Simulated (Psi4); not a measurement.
# BSiH3Cl2O (SMILES [SiH3]OB(Cl)Cl): a chain of runs

Wanted: a series of 10 runs (PBE-D4/def2-SVP, PBE0-D4/def2-TZVP, PBE-D4/def2-TZVPP, r2SCAN-D4/def2-TZVPP, B3LYP-D4/def2-TZVPP, PBE0-D4/def2-TZVPP, wB97M-V/def2-TZVPP, CCSD(T)/def2-TZVPP, and more) of BSiH3Cl2O. 

The results are computed with Psi4 1.11.

## 1. Starting point

BSiH3Cl2O has 8 atoms, charge 0, and is taken as a singlet. SMILES: `[SiH3]OB(Cl)Cl`. Geometry: relaxed at GFN2-xTB, rattled. The run starts from this shape.

Bond lengths: Si1–O2 1.663 Å, O2–B3 1.306 Å, B3–Cl4 1.771 Å, B3–Cl5 1.642 Å, Si1–H6 1.481 Å, Si1–H7 1.390 Å, Si1–H8 1.443 Å. Angles: Si1–O2–B3 157.4°, O2–B3–Cl4 120.5°, O2–B3–Cl5 121.5°, Cl4–B3–Cl5 117.9°, O2–Si1–H6 100.3°, O2–Si1–H7 106.1°, O2–Si1–H8 108.9°, H6–Si1–H7 115.7°, H6–Si1–H8 109.4°, H7–Si1–H8 115.2°.

## 2. A geometry optimisation at PBE-D4/def2-SVP (density fitting) (run 1)

calc.in

```
memory 4.4 GB

molecule {
  0 1
  Si    -0.184115    -0.322243     1.309210
  O      0.134953     0.359427    -0.173554
  B      0.304619     0.407283    -1.467594
  Cl    -0.043096    -1.008819    -2.472878
  Cl     0.936323     1.733424    -2.202358
  H     -1.317087     0.522588     1.750608
  H      0.985138    -0.196928     2.050411
  H     -0.645198    -1.675428     1.111492
  symmetry c1
}

set globals {
  basis def2-SVP
  scf_type df
  geom_maxiter 60
  max_force_g_convergence 0.0005
}

energy_value = opt('pbe-d4')
```

Started as:

```bash
$ psi4 calc.in calc.out -n 2
```

calc.out:

```text
Psi4 1.11 release

gradient() will perform analytic gradient computation.

   => Loading Basis Set <=

    Name: DEF2-SVP
    Role: ORBITAL
    Keyword: BASIS

   => PBE-D4(BJ,EEQ)ATM: Empirical Dispersion <=

        a1 =       0.385750
        a2 =       4.806885
       alp =      16.000000
        s6 =       1.000000
        s8 =       0.959481
        s9 =       1.000000
        ga =       3.000000
        gc =       2.000000
        wf =       6.000000

         ---------------------------------------------------------
                                   SCF
                              RKS Reference
                        2 Threads,   4196 MiB Core
         ---------------------------------------------------------

  ==> Geometry <==

    Molecular point group: c1
    Full point group: C1

    Geometry (in Angstrom), charge = 0, multiplicity = 1:

       Center              X                  Y                   Z               Mass
    ------------   -----------------  -----------------  -----------------  -----------------
         SI          -0.423375644736    -0.519174027205     2.410035587784    27.976926534650
         O           -0.104307644736     0.162495972795     0.927271587784    15.994914619570
         B            0.065358355264     0.210351972795    -0.366768412216    11.009305360000
[... 4 lines of this table left out ...]
         H           -0.884458644736    -1.872359027205     2.212317587784     1.007825032230

  Running in c1 symmetry.

  Rotational constants: A =      0.10980  B =      0.05060  C =      0.03508 [cm^-1]
  Rotational constants: A =   3291.70299  B =   1517.06431  C =   1051.81273 [MHz]
  Nuclear repulsion =  322.402002325319017

  Charge       = 0
  Multiplicity = 1
  Electrons    = 64
  Nalpha       = 32
  Nbeta        = 32

  ==> Algorithm <==

  SCF Algorithm Type is DF.
  DIIS enabled.
  MOM disabled.
  Fractional occupation disabled.
  Guess Type is SAD.
  Energy threshold   = 1.00e-08
  Density threshold  = 1.00e-08
  Integral threshold = 1.00e-12

  ==> Primary Basis <==

  Basis Set: DEF2-SVP
    Blend: DEF2-SVP
    Number of shells: 45
    Number of basis functions: 97
    Number of Cartesian functions: 102
    Spherical Harmonics?: true
    Max angular momentum: 2

  ==> DFT Potential <==

   => LibXC <=

    Version 7.1.2

   => Composite Functional: PBE-D4BJEEQATM <=

    PBE GGA Exchange-Correlation Functional

    Deriv               =              1
    GGA                 =           TRUE
    Meta                =          FALSE

    Exchange Hybrid     =          FALSE
    MP2 Hybrid          =          FALSE

   => Exchange Functionals <=

    1.0000     XC_GGA_X_PBE

   => Correlation Functionals <=

    1.0000     XC_GGA_C_PBE

   => LibXC Density Thresholds  <==

    XC_GGA_C_PBE:  1.00E-12
    XC_GGA_X_PBE:  1.00E-15

   => Molecular Quadrature <=

    Radial Scheme          =       TREUTLER
    Pruning Scheme         =           NONE
    Nuclear Scheme         =       TREUTLER

    Blocking Scheme        =         OCTREE
    BS radius alpha        =              1
    Pruning alpha          =              1
    Radial Points          =             75
    Spherical Points       =            302
    Total Points           =         170334
    Total Blocks           =           1357
    Max Points             =            256
    Max Functions          =             91
    Weights Tolerance      =       1.00E-15

   => Loading Basis Set <=

    Name: (DEF2-SVP AUX)
    Role: JKFIT
    Keyword: DF_BASIS_SCF

  ==> Integral Setup <==

  DFHelper Memory: AOs need 0.044 GiB; user supplied 2.730 GiB.
  SCF_SUBTYPE=INCORE selected. In-core MEM_DF algorithm will be used.
  Using in-core AOs.

  ==> MemDFJK: Density-Fitted J/K Matrices <==

    J tasked:                   Yes
    K tasked:                    No
    wK tasked:                   No
    Memory [MiB]:              2795
    Algorithm:                 Core
    Schwarz Cutoff:           1E-12
    Mask sparsity (%):       5.5266
    Fitting Condition:        1E-10

   => Auxiliary Basis Set <=

  Basis Set: (DEF2-SVP AUX)
    Blend: DEF2-UNIVERSAL-JKFIT
    Number of shells: 182
    Number of basis functions: 590
    Number of Cartesian functions: 707
    Spherical Harmonics?: true
    Max angular momentum: 4

  Cached 100.0% of DFT collocation blocks in 0.343 [GiB].

  Minimum eigenvalue in the overlap matrix is 9.2798891392E-03.
  Reciprocal condition number of the overlap matrix is 2.0472844167E-03.
    Using symmetric orthogonalization.

  ==> Pre-Iterations <==

  SCF Guess: Superposition of Atomic Densities via on-the-fly atomic UHF (no occupation information).

   -------------------------
    Irrep   Nso     Nmo
   -------------------------
     A         97      97
   -------------------------
    Total      97      97
   -------------------------

  ==> Iterations <==

                           Total Energy        Delta E     RMS |[F,P]|

[... 3 lines left out ...]
   @DF-RKS iter   3: -1310.80140262323016   -1.48352e+00   1.75801e-03 DIIS/ADIIS
[... 5 lines left out ...]
   @DF-RKS iter   9: -1310.81719288122599   -7.59305e-08   8.28444e-07 DIIS
[... 35 lines left out ...]
  @DF-RKS Final Energy: -1310.81719288497220
[... 8 lines left out ...]
    VV10 Nonlocal Energy =                  0.0000000000000000
[... 139 lines left out ...]
	                                 ==> Convergence Check <==
[... 148 lines left out ...]
   @DF-RKS iter   0: -1310.74363149333635   -1.31074e+03   3.20474e-03
[... 5 lines left out ...]
   @DF-RKS iter   6: -1310.83368733362022   -1.61005e-06   3.78892e-06 DIIS
[... 11 lines left out ...]
    Final Occupation by Irrep:
[... 13 lines left out ...]
    Empirical Dispersion Energy =          -0.0079150329647957
[... 61 lines left out ...]
    Weights Tolerance      =       1.00E-15
[... 157 lines left out ...]
                           Total Energy        Delta E     RMS |[F,P]|
[... 6 lines left out ...]
   @DF-RKS iter   5: -1310.83073875615537   -1.54184e-05   2.79826e-05 DIIS
[... 5 lines left out ...]
  Energy and wave function converged.
[... 19 lines left out ...]
    DFT Exchange-Correlation Energy =     -90.5399946660705268
[... 19 lines left out ...]
 Dipole Z            :         -9.9997063           10.7694215            0.7697152
[... 169 lines left out ...]
    Weights Tolerance      =       1.00E-15
[... 36 lines left out ...]
   @DF-RKS iter   4: -1310.83532432518223   -4.45766e-05   3.13090e-05 DIIS
[... 5 lines left out ...]
   @DF-RKS iter  10: -1310.83532836031213   -1.36424e-12   2.87524e-09 DIIS
[... 19 lines left out ...]
    Two-Electron Energy =                 900.1913084620016434
[... 19 lines left out ...]
 Dipole Y            :          2.2494254           -2.4545444           -0.2051189
[... 100 lines left out ...]
	  Convergence Criteria              o    5.00e-04 *             o             o             o
[... 105 lines left out ...]
   @DF-RKS iter   3: -1310.83564018598759   -4.21714e-05   1.46403e-05 DIIS
[... 5 lines left out ...]
   @DF-RKS iter   9: -1310.83564104911170    2.27374e-13   3.53748e-09 DIIS
[... 19 lines left out ...]
    Two-Electron Energy =                 900.8656180007816374
[... 19 lines left out ...]
 Dipole Y            :          2.2094594           -2.4453751           -0.2359157
[... 100 lines left out ...]
	  Convergence Criteria              o    5.00e-04 *             o             o             o
[... 111 lines left out ...]
   @DF-RKS iter   3: -1310.83620544435075   -6.09644e-04   6.14505e-05 DIIS
[... 5 lines left out ...]
   @DF-RKS iter   9: -1310.83622086114860   -2.50111e-12   6.98060e-09 DIIS
[... 19 lines left out ...]
    Two-Electron Energy =                 902.6200819822787480
[... 19 lines left out ...]
 Dipole Y            :          2.1199108           -2.4284593           -0.3085485
[... 100 lines left out ...]
	  Convergence Criteria              o    5.00e-04 *             o             o             o
[... 111 lines left out ...]
   @DF-RKS iter   3: -1310.83653763519692   -5.72018e-04   4.77404e-05 DIIS
[... 5 lines left out ...]
   @DF-RKS iter   9: -1310.83654735078358   -6.59384e-12   8.44937e-09 DIIS
[... 19 lines left out ...]
    Two-Electron Energy =                 903.8919895257704411
[... 19 lines left out ...]
 Dipole Y            :          2.0943735           -2.4228961           -0.3285227
[... 100 lines left out ...]
	  Convergence Criteria              o    5.00e-04 *             o             o             o
[... 105 lines left out ...]
   @DF-RKS iter   3: -1310.83670884643288   -2.90740e-04   4.77100e-05 DIIS
[... 5 lines left out ...]
   @DF-RKS iter   9: -1310.83671822232100   -5.00222e-12   4.08234e-09 DIIS
[... 19 lines left out ...]
    Two-Electron Energy =                 903.6242299011089472
[... 19 lines left out ...]
 Dipole Y            :          2.1406035           -2.4341245           -0.2935210
[... 100 lines left out ...]
	  Convergence Criteria              o    5.00e-04 *             o             o             o
[... 105 lines left out ...]
   @DF-RKS iter   3: -1310.83672553646352   -3.73005e-06   4.16416e-06 DIIS
[... 5 lines left out ...]
  Energy and wave function converged.
[... 17 lines left out ...]
    Virtual:

      33A     -0.043017    34A     -0.025780    35A      0.028998
      36A      0.032260    37A      0.042124    38A      0.054616
      39A      0.125000    40A      0.153163    41A      0.180593
[... 18 lines of this table left out ...]
      96A      3.015353    97A      3.198871

    Final Occupation by Irrep:
              A
    DOCC [    32 ]
    NA   [    32 ]
    NB   [    32 ]

  @DF-RKS Final Energy: -1310.83672561177377

   => Energetics <=

    Nuclear Repulsion Energy =            316.2159125711363572
    One-Electron Energy =               -2440.0137576994829942
    Two-Electron Energy =                 903.5228381777594677
    DFT Exchange-Correlation Energy =     -90.5536055520642407
    Empirical Dispersion Energy =          -0.0081131091223632
    VV10 Nonlocal Energy =                  0.0000000000000000
    Total Energy =                      -1310.8367256117737725

Computation Completed

Properties will be evaluated at   0.000000,   0.000000,   0.000000 [a0]

Properties computed using the SCF density matrix

 Multipole Moments:

 ------------------------------------------------------------------------------------
     Multipole            Electronic (a.u.)      Nuclear  (a.u.)        Total (a.u.)
 ------------------------------------------------------------------------------------

 L = 1.  Multiply by 2.5417464519 to convert [e a0] to [Debye]
 Dipole X            :          1.9689090           -2.1516186           -0.1827096
 Dipole Y            :          2.1501853           -2.4360684           -0.2858831
 Dipole Z            :         -9.6133113           10.3399176            0.7266063
 Magnitude           :                                                    0.8019156

 ------------------------------------------------------------------------------------

	total time  =          3 seconds =       0.05 minutes

         ------------------------------------------------------------
                                   SCF GRAD
         ------------------------------------------------------------

  ==> Geometry <==

    Molecular point group: c1
    Full point group: C1

    Geometry (in Angstrom), charge = 0, multiplicity = 1:

       Center              X                  Y                   Z               Mass
    ------------   -----------------  -----------------  -----------------  -----------------
         SI          -0.473654337203    -0.493627803628     2.353455794874    27.976926534650
         O           -0.033499302056     0.413756719514     0.981658268514    15.994914619570
         B            0.106712015878     0.217087804062    -0.341051429596    11.009305360000
[... 4 lines of this table left out ...]
         H           -0.937639566857    -1.862328311157     1.952785444916     1.007825032230

  Nuclear repulsion =  316.215912571136357

   => Molecular Quadrature <=

    Radial Scheme          =       TREUTLER
    Pruning Scheme         =           NONE
    Nuclear Scheme         =       TREUTLER

    Blocking Scheme        =         OCTREE
    BS radius alpha        =              1
    Pruning alpha          =              1
    Radial Points          =             75
    Spherical Points       =            302
    Total Points           =         170385
    Total Blocks           =           1338
    Max Points             =            256
    Max Functions          =             90
    Weights Tolerance      =       1.00E-15

  -Total Gradient:
     Atom            X                  Y                   Z
    ------   -----------------  -----------------  -----------------
       1        0.000123872269    -0.000103796615     0.000401899884
       2        0.000036570013     0.000147725989     0.000010839196
       3        0.000019829286     0.000001443954    -0.000362507387
[... 4 lines of this table left out ...]
       8       -0.000033310641    -0.000003694614    -0.000001254903

	total time  =          1 seconds =       0.02 minutes

    			-----------------------------------------

    			 OPTKING 3.0: for geometry optimizations

    			        with contributions from

    			-----------------------------------------

	                            ===> Fragment 1 <==

	 Z (Atomic Numbers)          Masses                          Geom
	      14.000000            27.976927         -0.89507698 -0.93282136  4.44738690
	       8.000000            15.994915         -0.06330451  0.78188688  1.85506528
	       5.000000            11.009305          0.20165648  0.41023649 -0.64449380
[... 4 lines of this table left out ...]
	       1.000000             1.007825         -1.77188199 -3.51929046  3.69022967

	 - Coordinate -           - BOHR/RAD -       - ANG/DEG -
	 R(1,2)           =         3.217484           1.702619
	 R(1,6)           =         2.830443           1.497806
	 R(1,7)           =         2.830879           1.498037
[... 18 lines of this table left out ...]
	 D(3,2,1,8)       =        -0.108775          -6.232329

	        --- Internal Coordinate Step in ANG or DEG, aJ/ANG or AJ/DEG ---
	-------------------------------------------------------------------------------
	           Coordinate      Previous         Force          Change          New
	           ----------      --------        ------          ------        ------
	               R(1,2)       1.70262       -0.00287        0.00007       1.70269
	               R(1,6)       1.49781       -0.00019       -0.00034       1.49747
	               R(1,7)       1.49804        0.00067        0.00060       1.49863
[... 18 lines of this table left out ...]
	           D(3,2,1,8)      -6.23233       -0.00000       -0.43216      -6.66449
	-------------------------------------------------------------------------------

	                                 ==> Convergence Check <==

	Measures of convergence in internal coordinates in au.

	Criteria marked as inactive (o), active & met (*), and active & unmet ( ).

	----------------------------------------------------------------------------------------------
	   Step    Total Energy     Delta E     Max Force     RMS Force      Max Disp      RMS Disp
	----------------------------------------------------------------------------------------------
	  Convergence Criteria              o    5.00e-04 *             o             o             o
	----------------------------------------------------------------------------------------------
	     9   -1310.83672561   -7.39e-06 o    3.70e-04 *    1.40e-04 o    1.30e-02 o    5.56e-03 o  ~
	----------------------------------------------------------------------------------------------

Next Geometry in Ang
	Fragment 1 (Ang)

	   Si  -0.4756231044  -0.4927769581   2.3500057350
	    O  -0.0311456766   0.4222590073   0.9846138785
	    B   0.1089220339   0.2183688524  -0.3368240883
[... 4 lines of this table left out ...]
	    H  -0.9485918356  -1.8556735728   1.9405384102

    Final optimized geometry and variables:
    Molecular point group: c1
    Full point group: C1

    Geometry (in Angstrom), charge = 0, multiplicity = 1:

    SI          -0.473654337203    -0.493627803628     2.353455794874
    O           -0.033499302056     0.413756719514     0.981658268514
    B            0.106712015878     0.217087804062    -0.341051429596
[... 4 lines of this table left out ...]
    H           -0.937639566857    -1.862328311157     1.952785444916

    Psi4 run time: 0:00:47.50

[set-up sections that repeat, and orbital energies of the middle runs, are left out above]
```

Standard output:

```text
Optimizer: Optimization complete!
```

Run time: 49 s. Hardware: 2 threads of Intel Xeon Platinum 8259CL at 2.50GHz (Skylake/Cascade Lake), shared host; peak memory 0.76 GiB.

The path in brief:

```csv
step,energy from the first frame kept (eV),largest force (eV/Å)
0,0.0000,3.9965
1,-0.4488,1.2317
2,-0.3687,1.4939
3,-0.4935,0.3152
4,-0.5020,0.2639
5,-0.5178,0.4122
6,-0.5267,0.4429
7,-0.5313,0.0595
8,-0.5315,0.0223
```

After the run. Bond lengths: Si1–O2 1.703 Å, O2–B3 1.345 Å, B3–Cl4 1.778 Å, B3–Cl5 1.766 Å, Si1–H6 1.498 Å, Si1–H7 1.498 Å, Si1–H8 1.500 Å. Angles: Si1–O2–B3 137.9°, O2–B3–Cl4 122.0°, O2–B3–Cl5 119.3°, Cl4–B3–Cl5 118.7°, O2–Si1–H6 106.6°, O2–Si1–H7 107.0°, O2–Si1–H8 110.6°, H6–Si1–H7 110.7°, H6–Si1–H8 110.8°, H7–Si1–H8 110.9°.

(Part 1 of 3 ends here.)
